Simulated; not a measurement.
This script for the program's Python interface starts 3 runs on BF3H2O, SMILES [OH2+][B-](F)(F)F. What input does the engine get in each?

The script, `spin_bf3h2o.py`:
```python
import dft

config = {
    'basis_set': 'def2-SVP',
    'xc': 'r2scan',
}


def main() -> None:
    geometry_ang = [
        ('O', (-0.5108, 0.749, 0.1978)),
        ('B', (0.4378, -0.2721, -0.0348)),
        ('F', (1.107, -0.5436, 1.1988)),
        ('F', (-0.136, -1.4765, -0.5031)),
        ('F', (1.4083, 0.1627, -1.0486)),
        ('H', (-1.2242, 0.4263, 0.8121)),
        ('H', (-1.0208, 0.8861, -0.668)),
    ]
    mol = dft.Crystal.molecule()
    for symbol, xyz in geometry_ang:
        mol = mol.atom(symbol, xyz)

    setup = (
        mol.calculation()
        .basis(gaussian=config['basis_set'])
        .functional(config['xc'])
        .scf(lower_state_search='off')
    )
    found = {}
    for unpaired in [0, 2, 4]:
        r = setup.spin('collinear', total=unpaired).run(threads=1).report
        s = unpaired / 2
        found[unpaired] = r['free_energy_ev']
        print(f'2S+1 = {unpaired + 1}: E = {found[unpaired]:.5f} eV, <S^2> = {abs(r["mean_field"]["state"]["spin_squared"]):.3f} (pure state {s * (s + 1):.2f})')
    lowest = min(found, key=found.get)
    for unpaired, e in found.items():
        print(f'multiplicity {unpaired + 1}: {(e - found[lowest]):.3f} eV above the lowest')


if __name__ == '__main__':
    main()
```

Run 1:
```yaml
crystal:
  periodic: [false, false, false]
  atoms:
    - { symbol: O, position_ang: [-0.5108, 0.749, 0.1978] }
    - { symbol: B, position_ang: [0.4378, -0.2721, -0.0348] }
    - { symbol: F, position_ang: [1.107, -0.5436, 1.1988] }
    - { symbol: F, position_ang: [-0.136, -1.4765, -0.5031] }
    - { symbol: F, position_ang: [1.4083, 0.1627, -1.0486] }
    - { symbol: H, position_ang: [-1.2242, 0.4263, 0.8121] }
    - { symbol: H, position_ang: [-1.0208, 0.8861, -0.668] }
basis:
  gaussian:
    orbitals: def2-SVP
hamiltonian:
  xc: r2scan
magnetization:
  spin_polarized: true
  initial_magnetization: 0.0
scf:
  lower_state_search: "off"
```

Run 2, against run 1:
```diff
-  initial_magnetization: 0.0
+  initial_magnetization: 2.0
```

Run 3, against run 1:
```diff
-  initial_magnetization: 0.0
+  initial_magnetization: 4.0
```

```console
$ python spin_bf3h2o.py
2S+1 = 1: E = -10897.47731 eV, <S^2> = 0.000 (pure state 0.00)
2S+1 = 3: E = -10889.74308 eV, <S^2> = 2.005 (pure state 2.00)
2S+1 = 5: E = -10878.63247 eV, <S^2> = 6.009 (pure state 6.00)
multiplicity 1: 0.000 eV above the lowest
multiplicity 3: 7.734 eV above the lowest
multiplicity 5: 18.845 eV above the lowest
```

In order: multiplicity 1 (+0.00 eV), multiplicity 3 (+7.73 eV) and multiplicity 5 (+18.84 eV), all at the one geometry.

Reading the output:
- These settings explore the input space; basis and method may be short of convergence.
- The geometry is a force-field or estimated start, not a minimum of this method, and the basis set is short of its limit. All parts are taken at fixed geometry, without zero-point energy.
- Hardware and time: 12 s on 1 thread of Arm Neoverse V2 (shared host), peak memory 0.2 GiB.

(Lines on the test bed's own set-up are left out of the output.)
